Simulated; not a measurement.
# Cd2As3: one candidate structure, part 2 of 4

Where does Cd2As3 go from the start given, A-type sesquioxide type (P-3m1, No. 164)?

DFT PBE, scalar-relativistic, plane waves, PAW.

## 3. A loose first relaxation

input.yaml reads:

```yaml
crystal:
  lattice:
    - [4.3072746882, 0.0, 0.0]
    - [-2.1536373441, 3.7302093011, 0.0]
    - [0.0, 0.0, 6.701419756]
  atoms:
    - { symbol: Cd, position: [0.3333333333, 0.6666666667, 0.245] }
    - { symbol: Cd, position: [0.6666666667, 0.3333333333, 0.755] }
    - { symbol: As, position: [0.0, 0.0, 0.0] }
    - { symbol: As, position: [0.3333333333, 0.6666666667, 0.645] }
    - { symbol: As, position: [0.6666666667, 0.3333333333, 0.355] }
basis:
  ecutwfc: 420
kpoints:
  mp_grid: { grid: [6, 6, 4] }
hamiltonian:
  xc: pbe
scf:
  occupations: { method: gaussian, width: 0.1 }
  lower_state_search: "off"
output:
  forces: true
  stress: true
  eigenvalues: true
relax:
  adjacent_minimum: "off"
  f_tol: 0.04
  max_steps: 70
  cell: { stress_tol: 0.4 }
```

Command:

```
> dft run input.yaml --threads 1 --pin off --max-ram 2560MiB --backend cpu --events-out ev --progress --plain --runs-dir out
```

Output:

```text
Warning: RAYON_NUM_THREADS=1 ignored (pool sized by the plan → 1); use --threads N
Engine: dft, aarch64-unknown-linux-gnu
Pseudopotentials: kind: paw
Pseudopotential: Cd, paw, valence charge 20, recommended cutoff 420 eV (normal), Cd.paw
Pseudopotential: As, paw, valence charge 15, recommended cutoff 420 eV (normal), As.paw
Functional definition: PBE
  parameter kappa = 0.804
  parameter beta = 0.06672455060314922
  exchange = pbe_x(kappa = kappa, mu = beta*pi^2/3)
  correlation = pbe_c(beta = beta)
Crystal: 5 atoms, lattice volume = 107.672 Å³
Basis set: ecut = 420 eV, 2129 PW (Γ), exchange–correlation on 60×60×90 points (8 copies of the dense FFT grid, shifted against one another)
Bands: 51, of which v1, the nominal top of the filled ones, is band 43 counted from 1 (42 counted from 0)
Symmetry: 12 space group operations
Space group: P-3m1 (ITA 164), of the structure as read, at distance tolerance 4.8e-5 Å
k-points: 24 of 144
Non-local potential: Cd, projectors of the file, l = 0: 3, l = 1: 2, l = 2: 2, l = 3: 1
Non-local potential: As, projectors of the file, l = 0: 2, l = 1: 2, l = 2: 3, l = 3: 1
PAW form: soft (Blöchl's): semilocal exchange-correlation on the pseudo side does not see the compensation charge
PAW one-centre angular grid: Cd, 590 points (default); XC on 64 Gauss nodes
PAW one-centre angular grid: As, 590 points (default); XC on 64 Gauss nodes
Initial density: superposition of atomic densities (neutral atoms: chi_scale 0, normalization atom), corrected by the library's trained network
Initial wavefunctions: pseudopotential atomic-orbital guess
Functional: x = pbe(κ = 0.804, μ = 0.2195149727645171), c = pbe(β = 0.06672455060314922)
SCF iter   1: F=—  HF=-31075.364850 eV  |F-HF|=—  |Δ(HF+E_count)|=         —  Δρ=2.27e-3  dr2=2.32e-2  ethr=1.77e-3  ⟨swp⟩=6.4  Hψ=4186  notcnv=0  defer=7
preconditioner: auto → LDOS  [metal: Δε(μ)=0.041 eV  Ē_g=11.257 eV  σ=0.100 eV  W_gap=0.23  n_scr=34 (ndim 8)  ℏωp=22.3 eV  f_vac=0.037  D(μ)=1.72/eV (n_scr^D=8)  β→1.0]
SCF iter   2: F=—  HF=-31075.365119 eV  |F-HF|=—  |Δ(HF+E_count)|=   2.69e-4  Δρ=1.68e-3  dr2=1.32e-2  ethr=2.73e-5  ⟨swp⟩=2.0  Hψ=1907  notcnv=0  defer=25
SCF iter   3: F=—  HF=-31075.362936 eV  |F-HF|=—  |Δ(HF+E_count)|=   2.18e-3  Δρ=3.36e-4  dr2=2.61e-4  ethr=1.56e-5  ⟨swp⟩=2.0  Hψ=1557  notcnv=0  defer=25
SCF iter   4: F=—  HF=-31075.362910 eV  |F-HF|=—  |Δ(HF+E_count)|=   2.60e-5  Δρ=7.56e-5  dr2=4.01e-6  ethr=3.08e-7  ⟨swp⟩=2.0  Hψ=1574  notcnv=0  defer=25
SCF iter   5: F=—  HF=-31075.362914 eV  |F-HF|=—  |Δ(HF+E_count)|=   3.66e-6  Δρ=1.78e-5  dr2=3.92e-7  ethr=4.71e-9  ⟨swp⟩=2.1  Hψ=1797  notcnv=0  defer=25
SCF iter   6: F=-31075.362914 eV  HF=-31075.362914 eV  |F-HF|=8.37e-11  |Δ(HF+E_count)|=   4.55e-8  Δρ=4.95e-6  dr2=1.77e-8  ethr=1.18e-10  ⟨swp⟩=8.5  Hψ=5077  notcnv=0
SCF 1 converged in 6 iterations: F = -31075.362914 eV  dr2 = 1.77e-8
relax step   1: F+E_penalty+E_count = -31075.36291376 eV  Δ(F+E_penalty+E_count) = +0.000e0 eV  max|allowed force component| = 1.442e0 eV/Å  Δτ_max = 0.0000 Å  P = +8.716 GPa  Ω = 107.672 Å³  (6 SCF iters, dr2 threshold 1.00e-7 eV, accepted)
Crystal: 5 atoms, lattice volume = 120.029 Å³
Basis set: ecut = 420 eV, 2345 PW (Γ), exchange–correlation on 60×60×90 points (8 copies of the dense FFT grid, shifted against one another)
Initial density: handed on by an earlier stage of this run
Initial wavefunctions: those handed on with the density
iter 1 solved again at ethr=1.17e-4 eV; its pass at ethr=3.10e-3 eV (dr2=9.94e-2 eV) is discarded
SCF iter   1: F=—  HF=-31075.909277 eV  |F-HF|=—  |Δ(HF+E_count)|=         —  Δρ=1.06e-2  dr2=9.98e-2  ethr=1.17e-4  ⟨swp⟩=2.0  Hψ=6834  notcnv=0
preconditioner: auto → LDOS  [metal: Δε(μ)=0.066 eV  Ē_g=10.714 eV  σ=0.100 eV  W_gap=0.34  n_scr=34 (ndim 8)  ℏωp=21.2 eV  f_vac=0.065  D(μ)=2.34/eV (n_scr^D=22)  β→1.0]
SCF iter   2: F=—  HF=-31075.908974 eV  |F-HF|=—  |Δ(HF+E_count)|=   3.03e-4  Δρ=7.69e-3  dr2=6.22e-2  ethr=1.17e-4  ⟨swp⟩=2.0  Hψ=2449  notcnv=0
SCF iter   3: F=—  HF=-31075.887370 eV  |F-HF|=—  |Δ(HF+E_count)|=   2.16e-2  Δρ=1.26e-3  dr2=1.71e-3  ethr=7.31e-5  ⟨swp⟩=2.0  Hψ=2490  notcnv=0  defer=37
SCF iter   4: F=—  HF=-31075.887436 eV  |F-HF|=—  |Δ(HF+E_count)|=   6.57e-5  Δρ=4.60e-4  dr2=2.23e-4  ethr=2.01e-6  ⟨swp⟩=2.0  Hψ=2130  notcnv=0  defer=37
SCF iter   5: F=—  HF=-31075.887367 eV  |F-HF|=—  |Δ(HF+E_count)|=   6.89e-5  Δρ=9.68e-5  dr2=9.23e-6  ethr=2.62e-7  ⟨swp⟩=2.0  Hψ=2150  notcnv=0  defer=37
SCF iter   6: F=—  HF=-31075.887372 eV  |F-HF|=—  |Δ(HF+E_count)|=   5.44e-6  Δρ=3.03e-5  dr2=1.45e-6  ethr=1.09e-8  ⟨swp⟩=2.0  Hψ=1886  notcnv=0  defer=37
SCF iter   7: F=-31075.887373 eV  HF=-31075.887373 eV  |F-HF|=2.17e-8  |Δ(HF+E_count)|=   4.23e-7  Δρ=5.99e-6  dr2=2.94e-8  ethr=5.88e-10  ⟨swp⟩=8.4  Hψ=5418  notcnv=0
SCF 2 converged in 7 iterations: F = -31075.887373 eV  dr2 = 2.94e-8
relax step   2: F+E_penalty+E_count = -31075.88737277 eV  Δ(F+E_penalty+E_count) = -5.245e-1 eV  max|allowed force component| = 4.155e-2 eV/Å  Δτ_max = 0.1732 Å  P = -0.779 GPa  Ω = 120.029 Å³  energy of the carried Pulay correction = -3.163e-3 eV  (7 SCF iters, dr2 threshold 5.00e-7 eV, accepted)
Crystal: 5 atoms, lattice volume = 118.517 Å³
Basis set: ecut = 420 eV, 2309 PW (Γ), exchange–correlation on 60×60×90 points (8 copies of the dense FFT grid, shifted against one another)
iter 1 solved again at ethr=4.68e-7 eV; its pass at ethr=3.10e-3 eV (dr2=3.98e-4 eV) is discarded
SCF iter   1: F=—  HF=-31075.903137 eV  |F-HF|=—  |Δ(HF+E_count)|=         —  Δρ=8.05e-4  dr2=4.18e-4  ethr=4.68e-7  ⟨swp⟩=2.0  Hψ=6410  notcnv=0
preconditioner: auto → LDOS  [metal: Δε(μ)=0.067 eV  Ē_g=10.678 eV  σ=0.100 eV  W_gap=0.36  n_scr=34 (ndim 8)  ℏωp=21.3 eV  f_vac=0.059  D(μ)=1.93/eV (n_scr^D=8)  β→1.0]
SCF iter   2: F=—  HF=-31075.903140 eV  |F-HF|=—  |Δ(HF+E_count)|=   2.95e-6  Δρ=4.11e-4  dr2=2.18e-4  ethr=4.68e-7  ⟨swp⟩=2.0  Hψ=2202  notcnv=0
SCF iter   3: F=—  HF=-31075.903067 eV  |F-HF|=—  |Δ(HF+E_count)|=   7.32e-5  Δρ=7.78e-5  dr2=1.24e-5  ethr=2.57e-7  ⟨swp⟩=2.0  Hψ=2197  notcnv=0
SCF iter   4: F=-31075.903065 eV  HF=-31075.903065 eV  |F-HF|=1.32e-7  |Δ(HF+E_count)|=   1.92e-6  Δρ=2.00e-5  dr2=4.71e-7  ethr=5.88e-10  ⟨swp⟩=5.2  Hψ=6050  notcnv=0
SCF 3 converged in 4 iterations: F = -31075.903065 eV  dr2 = 4.71e-7
relax step   3: F+E_penalty+E_count = -31075.90306506 eV  Δ(F+E_penalty+E_count) = -1.569e-2 eV  max|allowed force component| = 8.905e-3 eV/Å  Δτ_max = 0.0143 Å  P = -0.182 GPa  Ω = 118.517 Å³  energy of the carried Pulay correction = -2.795e-3 eV  (4 SCF iters, dr2 threshold 5.00e-7 eV, accepted)
[... from here on, the SCF cycles and remarks between the steps are left out ...]
relax step   4: F+E_penalty+E_count = -31075.91896463 eV  Δ(F+E_penalty+E_count) = -1.590e-2 eV  max|allowed force component| = 7.859e-2 eV/Å  Δτ_max = 0.0525 Å  P = +0.664 GPa  Ω = 116.573 Å³  energy of the carried Pulay correction = -2.314e-3 eV  (5 SCF iters, dr2 threshold 5.00e-7 eV, accepted)
relax step   5: F+E_penalty+E_count = -31075.95857384 eV  Δ(F+E_penalty+E_count) = -3.961e-2 eV  max|allowed force component| = 2.320e-1 eV/Å  Δτ_max = 0.1162 Å  P = +1.306 GPa  Ω = 115.024 Å³  energy of the carried Pulay correction = -1.924e-3 eV  (6 SCF iters, dr2 threshold 5.00e-7 eV, accepted)
relax step   6: F+E_penalty+E_count = -31076.02812295 eV  Δ(F+E_penalty+E_count) = -6.955e-2 eV  max|allowed force component| = 3.476e-1 eV/Å  Δτ_max = 0.1768 Å  P = +1.744 GPa  Ω = 113.603 Å³  energy of the carried Pulay correction = -1.562e-3 eV  (7 SCF iters, dr2 threshold 5.00e-7 eV, accepted)
relax step   7: F+E_penalty+E_count = -31076.12025570 eV  Δ(F+E_penalty+E_count) = -9.213e-2 eV  max|allowed force component| = 3.511e-1 eV/Å  Δτ_max = 0.1456 Å  P = +1.362 GPa  Ω = 114.386 Å³  energy of the carried Pulay correction = -1.762e-3 eV  (7 SCF iters, dr2 threshold 5.00e-7 eV, accepted)
relax step   8: F+E_penalty+E_count = -31076.20590774 eV  Δ(F+E_penalty+E_count) = -8.565e-2 eV  max|allowed force component| = 2.532e-1 eV/Å  Δτ_max = 0.1919 Å  P = +0.043 GPa  Ω = 116.103 Å³  energy of the carried Pulay correction = -2.196e-3 eV  (7 SCF iters, dr2 threshold 5.00e-7 eV, accepted)
relax step   9: F+E_penalty+E_count = -31076.24959534 eV  Δ(F+E_penalty+E_count) = -4.369e-2 eV  max|allowed force component| = 2.323e-1 eV/Å  Δτ_max = 0.1923 Å  P = +0.353 GPa  Ω = 115.173 Å³  energy of the carried Pulay correction = -1.962e-3 eV  (7 SCF iters, dr2 threshold 5.00e-7 eV, accepted)
relax step  10: F+E_penalty+E_count = -31076.36791383 eV  Δ(F+E_penalty+E_count) = -1.183e-1 eV  max|allowed force component| = 2.004e-1 eV/Å  Δτ_max = 0.1952 Å  P = -0.381 GPa  Ω = 116.202 Å³  energy of the carried Pulay correction = -2.221e-3 eV  (7 SCF iters, dr2 threshold 5.00e-7 eV, accepted)
relax step  11: F+E_penalty+E_count = -31076.54751213 eV  Δ(F+E_penalty+E_count) = -1.796e-1 eV  max|allowed force component| = 7.872e-2 eV/Å  Δτ_max = 0.1970 Å  P = -0.462 GPa  Ω = 115.595 Å³  energy of the carried Pulay correction = -2.068e-3 eV  (7 SCF iters, dr2 threshold 5.00e-7 eV, accepted)
relax step  12: F+E_penalty+E_count = -31076.66135267 eV  Δ(F+E_penalty+E_count) = -1.138e-1 eV  max|allowed force component| = 2.054e-1 eV/Å  Δτ_max = 0.1341 Å  P = -0.198 GPa  Ω = 114.965 Å³  energy of the carried Pulay correction = -1.909e-3 eV  (6 SCF iters, dr2 threshold 5.00e-7 eV, accepted)
relax step  13: F+E_penalty+E_count = -31076.63701484 eV  Δ(F+E_penalty+E_count) = +2.434e-2 eV  max|allowed force component| = 4.826e-1 eV/Å  Δτ_max = 0.1347 Å  P = +1.101 GPa  Ω = 114.281 Å³  energy of the carried Pulay correction = -1.736e-3 eV  (7 SCF iters, dr2 threshold 5.00e-7 eV, rejected (line search))
relax step  14: F+E_penalty+E_count = -31076.70222456 eV  Δ(F+E_penalty+E_count) = -4.087e-2 eV  max|allowed force component| = 4.934e-2 eV/Å  Δτ_max = 0.0327 Å  P = -0.018 GPa  Ω = 114.883 Å³  energy of the carried Pulay correction = -1.888e-3 eV  (7 SCF iters, accepted)
relax step  15: F+E_penalty+E_count = -31076.70809493 eV  Δ(F+E_penalty+E_count) = -5.870e-3 eV  max|allowed force component| = 2.260e-2 eV/Å  Δτ_max = 0.0128 Å  P = +0.106 GPa  Ω = 114.909 Å³  energy of the carried Pulay correction = -1.895e-3 eV  (5 SCF iters, dr2 threshold 5.00e-7 eV, accepted)
Basis set: ecut = 420 eV, 2297 PW (Γ), exchange–correlation on 60×60×96 points (8 copies of the dense FFT grid, shifted against one another)
Initial wavefunctions: pseudopotential atomic-orbital guess (no wavefunctions were taken with the density)
iter 1 solved again at ethr=5.04e-8 eV; its pass at ethr=3.10e-3 eV (dr2=4.29e-5 eV) is discarded
SCF iter   1: F=—  HF=-31076.709844 eV  |F-HF|=—  |Δ(HF+E_count)|=         —  Δρ=1.22e-4  dr2=2.85e-6  ethr=5.04e-8  ⟨swp⟩=3.0  Hψ=7059  notcnv=0
preconditioner: auto → LDOS  [metal: Δε(μ)=0.037 eV  Ē_g=10.653 eV  σ=0.100 eV  W_gap=0.21  n_scr=34 (ndim 8)  ℏωp=21.6 eV  f_vac=0.045  D(μ)=1.55/eV (n_scr^D=2)  β→1.0]
SCF iter   2: F=—  HF=-31076.709845 eV  |F-HF|=—  |Δ(HF+E_count)|=   3.49e-7  Δρ=5.70e-5  dr2=2.24e-6  ethr=3.35e-9  ⟨swp⟩=2.0  Hψ=2249  notcnv=0
SCF iter   3: F=—  HF=-31076.709843 eV  |F-HF|=—  |Δ(HF+E_count)|=   1.45e-6  Δρ=1.99e-5  dr2=2.94e-7  ethr=2.64e-9  ⟨swp⟩=2.0  Hψ=2249  notcnv=0
SCF iter   4: F=—  HF=-31076.709843 eV  |F-HF|=—  |Δ(HF+E_count)|=   5.61e-8  Δρ=2.42e-6  dr2=3.74e-9  ethr=3.46e-10  ⟨swp⟩=2.0  Hψ=2082  notcnv=0
SCF iter   5: F=-31076.709843 eV  HF=-31076.709843 eV  |F-HF|=4.69e-10  |Δ(HF+E_count)|=   1.18e-9  Δρ=8.18e-7  dr2=4.24e-10  ethr=3.76e-12  ⟨swp⟩=4.3  Hψ=4230  notcnv=0
SCF 16 converged in 5 iterations: F = -31076.709843 eV  dr2 = 4.24e-10
relax step  16: F+E_penalty+E_count = -31076.70984301 eV  Δ(F+E_penalty+E_count) = -1.748e-3 eV  max|allowed force component| = 2.255e-2 eV/Å  Δτ_max = 0.0000 Å  P = +0.101 GPa  Ω = 114.909 Å³  stress off target by 1.05e-1 GPa  SCF on the basis re-selected at this cell (its energy is not comparable with the rows above)  (5 SCF iters)
basis re-selected at this cell: Δ(F+E_penalty+E_count) = -1.748e-3 eV, ΔP = -0.004 GPa vs the last step (what re-selecting the basis moved, of the pressure what is left beyond the Pulay correction that the steps carried, after the strain that the cell walked since its last selection, with what the two solves' SCF thresholds leave and, on support functions, any second-order correction that the steps lacked; it is no measure of the basis error at this ecutwfc). The dense FFT grid was sized anew with the basis: this SCF ran on 30×30×48 points, the steps before it on 30×30×45, so part of this shift can come from that change (see relax.cell in the input reference). This SCF's stress stands 1.05e-1 GPa from its target on what of the cell is left free (relax.cell.stress_tol is 4.00e-1 GPa) and its largest allowed force component is 2.26e-2 eV/Å (relax.f_tol is 4.00e-2 eV/Å): within both
SCF converged after 5 iterations
Free energy (F): -31076.709843 eV
Harris-Foulkes:  -31076.709843 eV  (|F-HF|=4.69e-10)
Internal energy: -31076.702078 eV  (E = F + TS)
E sigma→0 (E₀):  -31076.705961 eV
Entropy (-TS):   -0.007765 eV (-1.553 meV/atom)
Fermi energy:    11.047079 eV
--- Per-component energies (eV) ---
  E_band       = -1589.634670
  E_kinetic    = 1315.016663
  E_local      = -11583.478313  (includes V_loc(G=0)·N_el)
  E_nonlocal   = -1947.714153
  E_hartree    = 5842.599362
  E_xc         = -590.603474
  E_vxc        = -680.147741  (∫ρ·V_xc dr)
  E_paw        = -13668.307812  (= ΣΔE_a)
  E_vpaw       = -378.511870  (= ΣTr[D̂ρ^β])
  E_aug_tail   = 0.000052  (compensation charges beyond the density's cutoff)
  E_ewald      = -10444.214402
  E_smearing   = -0.007765  (= −TS)
  E_closure    = -0.000000  (closes the sum)
  Σ components = -31076.709843   (vs F -31076.709843, Δ=0.00e0)
--- Forces (eV/Å), atoms counted from 1 ---
  atom   1  Cd    -0.00000000    -0.00000000    -0.01457505
  atom   2  Cd     0.00000000     0.00000000     0.01457505
  atom   3  As     0.00000000    -0.00000000     0.00000000
  atom   4  As     0.00000000    -0.00000000     0.02255337
  atom   5  As    -0.00000000     0.00000000    -0.02255337
  max |Σ_I F_I| component: 6.94e-18 eV/Å
--- Stress (GPa, compression-positive) ---
        0.099427      -0.000000       0.000000
        0.000000       0.099427      -0.000000
        0.000000      -0.000000       0.105210
  P = ⅓ Tr σ = 0.1014 GPa (1.014 kbar)
--- Band table (eV; the first three rows and the last of 24) ---
  k-point 0: bands = ["-91.7531", "-91.7513", "-52.8174", "-52.8174", "-52.8105", "-52.8075", "-52.8075", "-52.8009", "-25.1993", "-25.1993", "-25.1692", "-25.1692", "-25.1589", "-24.5932", "-24.5932", "-24.5919", "-24.5919", "-24.5915", "-24.5909", "-24.5884", "-24.5884", "-24.5873", "-24.5873", "-2.2392", "0.1043", "1.9547", "1.9547", "2.0036", "2.0036", "2.2935", "2.2983", "2.4203", "2.4203", "2.6501", "2.6922", "2.6922", "6.5922", "8.7507", "8.7507", "9.7455", "9.7455", "9.9051", "10.4717", "12.2450", "12.5634", "12.5634", "14.4602", "15.1226", "15.3171", "15.3171", "17.2176"]
  k-point 1: bands = ["-91.7531", "-91.7513", "-52.8174", "-52.8174", "-52.8105", "-52.8075", "-52.8075", "-52.8008", "-25.1993", "-25.1993", "-25.1692", "-25.1692", "-25.1589", "-24.5932", "-24.5932", "-24.5918", "-24.5918", "-24.5915", "-24.5909", "-24.5884", "-24.5884", "-24.5873", "-24.5873", "-2.1954", "-0.0140", "1.8171", "1.9523", "1.9523", "2.0009", "2.0009", "2.4240", "2.4240", "2.5339", "2.6936", "2.6936", "3.1203", "6.5075", "8.7385", "8.7385", "9.7755", "9.8755", "9.8755", "10.2520", "12.1686", "12.1686", "12.6338", "13.9393", "15.5162", "15.6715", "15.6715", "16.9197"]
  k-point 2: bands = ["-91.7531", "-91.7513", "-52.8174", "-52.8174", "-52.8105", "-52.8075", "-52.8075", "-52.8009", "-25.1993", "-25.1993", "-25.1692", "-25.1692", "-25.1589", "-24.5932", "-24.5932", "-24.5918", "-24.5918", "-24.5915", "-24.5910", "-24.5884", "-24.5884", "-24.5873", "-24.5873", "-2.1477", "-0.1364", "1.6698", "1.9501", "1.9501", "1.9980", "1.9980", "2.4277", "2.4277", "2.5399", "2.6950", "2.6950", "3.5121", "6.4029", "8.7280", "8.7280", "9.5877", "10.0327", "10.0327", "10.1658", "11.8081", "11.8081", "12.8375", "13.7421", "15.7526", "15.7526", "15.8304", "17.3445"]
  k-point 23: bands = ["-91.7522", "-91.7522", "-52.8188", "-52.8163", "-52.8163", "-52.8063", "-52.8020", "-52.8020", "-25.1988", "-25.1988", "-25.1689", "-25.1689", "-25.1587", "-24.5938", "-24.5925", "-24.5925", "-24.5924", "-24.5910", "-24.5910", "-24.5886", "-24.5877", "-24.5877", "-24.5872", "0.0336", "0.0336", "0.0607", "1.9819", "2.1708", "2.2134", "2.2134", "2.3774", "2.3774", "2.3959", "2.7040", "2.7338", "2.7338", "5.6673", "5.6673", "6.7433", "9.8235", "9.8235", "10.5366", "10.5366", "10.5486", "12.0554", "15.0054", "15.0054", "15.3390", "16.2563", "16.5456", "16.5456"]
--- Relaxed structure (15 steps of the walk, 14 accepted, 1 SCFs on fresh bases) ---
  F+E_penalty+E_count = -31076.70984301 eV   max|allowed force component| = 2.255e-2 eV/Å   (the final SCF, on the basis selected at the relaxed cell)
  cell:  # Å, volume = 114.9088 Å³
    - [4.364992793821191, 2.0096316331186773e-32, 1.6761268660218572e-17]
    - [-2.1824963969105955, 3.7801946467851613, -8.380634330109278e-18]
    - [2.6077811392505744e-17, 1.2298649664618582e-32, 6.963951824230561]
  atoms:
    - { symbol: Cd, position: [0.3333333333333333, 0.6666666666666666, 0.3729571649362386] }
    - { symbol: Cd, position: [0.6666666666666666, 0.3333333333333333, 0.6270428350637616] }
    - { symbol: As, position: [1.6228252212624165e-33, 3.880901109522594e-34, 5.177181967817052e-19] }
    - { symbol: As, position: [0.3333333333333333, 0.6666666666666666, 0.8071751498253151] }
    - { symbol: As, position: [0.6666666666666666, 0.3333333333333333, 0.19282485017468495] }
```

It took 1.9 min on 1 thread of Arm Neoverse V2, shared host; peak memory 0.43 GiB.

Step by step:

| step | E - E(step 1) (eV/cell) | largest force component (eV/Å) | pressure (GPa) | volume (Å³) |
| --- | --- | --- | --- | --- |
| 1 | 0.0000 | 1.4419 | 8.72 | 107.67 |
| 2 | -0.5245 | 0.0415 | -0.78 | 120.03 |
| 3 | -0.5402 | 0.0089 | -0.18 | 118.52 |
| 4 | -0.5561 | 0.0786 | 0.66 | 116.57 |
| 5 | -0.5957 | 0.2320 | 1.31 | 115.02 |
| 6 | -0.6652 | 0.3476 | 1.74 | 113.60 |
| 7 | -0.7573 | 0.3511 | 1.36 | 114.39 |
| 8 | -0.8430 | 0.2532 | 0.04 | 116.10 |
| 9 | -0.8867 | 0.2323 | 0.35 | 115.17 |
| 10 | -1.0050 | 0.2004 | -0.38 | 116.20 |
| 11 | -1.1846 | 0.0787 | -0.46 | 115.60 |
| 12 | -1.2984 | 0.2054 | -0.20 | 114.96 |
| 13 | -1.2741 | 0.4826 | 1.10 | 114.28 |
| 14 | -1.3393 | 0.0493 | -0.02 | 114.88 |
| 15 | -1.3452 | 0.0226 | 0.11 | 114.91 |
| 16 | -1.3469 | 0.0226 | 0.10 | 114.91 |

Step 1 is the start. Step 16 repeats the geometry before it on a plane-wave basis chosen anew for that cell, so its energy need not be comparable with the rows above. Step 13 was tried and not accepted.

|  | before | after | change |
| --- | --- | --- | --- |
| a (Å) | 4.307 | 4.365 | +1.3 % |
| b (Å) | 4.307 | 4.365 | +1.3 % |
| c (Å) | 6.701 | 6.964 | +3.9 % |
| volume (Å³/atom) | 21.53 | 22.98 | +6.7 % |
| shortest distance (Å) | 2.594 | 2.815 | +8.5 % |
| space group (0.01 Å) | P-3m1 | P-3m1 | same |

Forces and stress were held to the start's 12 operations: a distortion of lower symmetry was not tested.

(Continued in part 3 of 4.)
